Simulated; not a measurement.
# UCCSD(T)/def2-SVPD run of GeSiH4F (SMILES F[SiH][GeH3])

Aim: the vertical electron affinity of GeSiH4F at UCCSD(T)/def2-SVPD, from 2 runs. 

Program for the calculation: unnamed code.

33 further runs of the same task are left out: 33 set aside as unsound or not needed. Runs told in other sessions of the task aren't counted.

### Step 1. The molecule

GeSiH4F: 7 atoms, total charge 0, spin state doublet. SMILES: `F[SiH][GeH3]`. The shape is that of a PBE0-D4/def2-TZVP optimisation.

Bond lengths: F1–Si2 1.610 Å, Si2–Ge3 2.386 Å, Si2–H4 1.494 Å, Ge3–H5 1.538 Å, Ge3–H6 1.535 Å, Ge3–H7 1.540 Å. Angles: F1–Si2–Ge3 110.1°, F1–Si2–H4 106.6°, Ge3–Si2–H4 113.1°, Si2–Ge3–H5 107.6°, Si2–Ge3–H6 109.9°, Si2–Ge3–H7 112.2°, H5–Ge3–H6 109.0°, H5–Ge3–H7 109.1°, H6–Ge3–H7 109.0°.

### Step 2. The energy at UCCSD(T)/def2-SVPD

input.yaml reads:

```yaml
crystal:
  periodic: [false, false, false]
  atoms:
    - {symbol: F, position_ang: [-0.828200, -1.797600, 1.409500]}
    - {symbol: Si, position_ang: [-0.880400, -1.140500, -0.059400]}
    - {symbol: Ge, position_ang: [0.333800, 0.913400, -0.081600]}
    - {symbol: H, position_ang: [-0.325400, -2.158700, -1.001700]}
    - {symbol: H, position_ang: [0.289700, 1.465200, -1.516000]}
    - {symbol: H, position_ang: [-0.331000, 1.924700, 0.863100]}
    - {symbol: H, position_ang: [1.802700, 0.725500, 0.340400]}
basis:
  gaussian: {orbitals: def2-SVPD}
magnetization: {spin_polarized: true, initial_magnetization: 1}
correlation: {method: ccsd_t, frozen_orbitals: {F: 1, Ge: 9, H: 0, Si: 5}}
scf: {omitted_lower_state_checks: [cluster_reference, increment]}
accuracy: high
```

Started as:

```
$ dft run input.yaml --threads 1 --pin off --max-ram 3480MiB --events-out events.jsonl --progress --plain --runs-dir runs
```

What it wrote, shortened:

```text
Warning: RAYON_NUM_THREADS=1 ignored (pool sized by the plan → 1); use --threads N
Functional definition: HF
  name "HF"
[...]
2290 factors; integrals over basis functions are off by at most 4.5e-9 eV
[...]
mean field -67093.79585073 eV, -2465.6515197062 hartree, gradient 1.4e-8 eV, S^2 0.756531; 0 other end points of the search recorded, 0 dependent functions left out
15 core orbitals not correlated: weight in the atoms' cores, before any rotation towards them, 1.000 or more for the frozen orbitals, at most 0.000 for the correlated occupied ones
reference -67093.79585073 eV, -2465.6515197062 hartree; 15, 14 occupied and 87, 88 virtual orbitals, 2290 factors
second order -14.14708656 eV of doubles, -0.00000000 eV of singles
cycle   1  -14.32556151 eV  change   -1.8e-1 eV  update   1.0e-1
[...]
cycle  25  -14.91088944 eV  change   6.5e-11 eV  update   1.9e-9
perturbative correction -0.39126838 eV, -0.0143788478 hartree
Total energy: -67109.09800856 eV, -2466.2138636341 hartree
Checks for a lower state left out: cluster_reference, increment
```

Run time: 6.9 min. Hardware: 1 thread of Arm Neoverse N1, shared host; peak memory 2.1 GiB.

### Step 3. The singlet anion

run.yaml reads:

```yaml
crystal:
  periodic: [false, false, false]
  atoms:
    - {symbol: F, position_ang: [-0.828200, -1.797600, 1.409500]}
    - {symbol: Si, position_ang: [-0.880400, -1.140500, -0.059400]}
    - {symbol: Ge, position_ang: [0.333800, 0.913400, -0.081600]}
    - {symbol: H, position_ang: [-0.325400, -2.158700, -1.001700]}
    - {symbol: H, position_ang: [0.289700, 1.465200, -1.516000]}
    - {symbol: H, position_ang: [-0.331000, 1.924700, 0.863100]}
    - {symbol: H, position_ang: [1.802700, 0.725500, 0.340400]}
basis:
  gaussian:
    orbitals: def2-SVPD
total_charge: -1
correlation:
  method: ccsd_t
  frozen_orbitals: {F: 1, Ge: 9, H: 0, Si: 5}
accuracy: high
scf:
  omitted_lower_state_checks: [cluster_reference, increment]
```

Started as:

```
$ dft run run.yaml --threads 1 --pin off --max-ram 3480MiB --events-out events.jsonl --progress --plain --runs-dir runs
```

What it wrote, shortened:

```text
Warning: RAYON_NUM_THREADS=1 ignored (pool sized by the plan → 1); use --threads N
[... 2 set-up lines as earlier in the session ...]
[...]
2291 factors; integrals over basis functions are off by at most 4.5e-9 eV
[...]
mean field -67093.76260897 eV, -2465.6502980940 hartree, gradient 1.3e-8 eV, S^2 0.000000; 0 other end points of the search recorded, 0 dependent functions left out
15 core orbitals not correlated: weight in the atoms' cores, before any rotation towards them, 1.000 or more for the frozen orbitals, at most 0.000 for the correlated occupied ones
reference -67093.76260897 eV, -2465.6502980940 hartree; 15, 15 occupied and 87, 87 virtual orbitals, 2291 factors
second order -14.99244129 eV of doubles, -0.00000000 eV of singles
cycle   1  -15.22113090 eV  change   -2.3e-1 eV  update   1.1e-1
[...]
cycle  25  -15.81808404 eV  change    1.1e-9 eV  update   2.3e-9
perturbative correction -0.44987154 eV, -0.0165324743 hartree
Total energy: -67110.03056456 eV, -2466.2481344349 hartree
Checks for a lower state left out: cluster_reference, increment
```

It took 1.9 min on 1 thread of Arm Neoverse N1, shared host; peak memory 0.97 GiB.

### Step 4. Results

At UCCSD(T)/def2-SVPD, 15 core orbitals frozen:

| quantity | value |
| --- | --- |
| doublet GeSiH4F: total energy | -2466.21386 Eh |
| doublet GeSiH4F: correlation energy (15 core orbitals frozen) | -562.3 mEh |
| doublet GeSiH4F: (T) correction | -14.38 mEh |
| doublet GeSiH4F: ⟨S²⟩ of the reference determinant | 0.757 |
| doublet GeSiH4F: T1 diagnostic | 0.014 |
| singlet anion: total energy | -2466.24813 Eh |
| singlet anion: correlation energy (15 core orbitals frozen) | -597.8 mEh |
| singlet anion: (T) correction | -16.53 mEh |
| singlet anion: T1 diagnostic | 0.014 |
| vertical electron affinity (to the singlet anion) | 0.933 eV |

In words: At fixed nuclei the extra electron is bound by 0.93 eV (21.5 kcal/mol). The triples (doublet GeSiH4F) make up 2.6 % of the correlation energy. The triples (singlet anion) make up 2.8 % of the correlation energy.
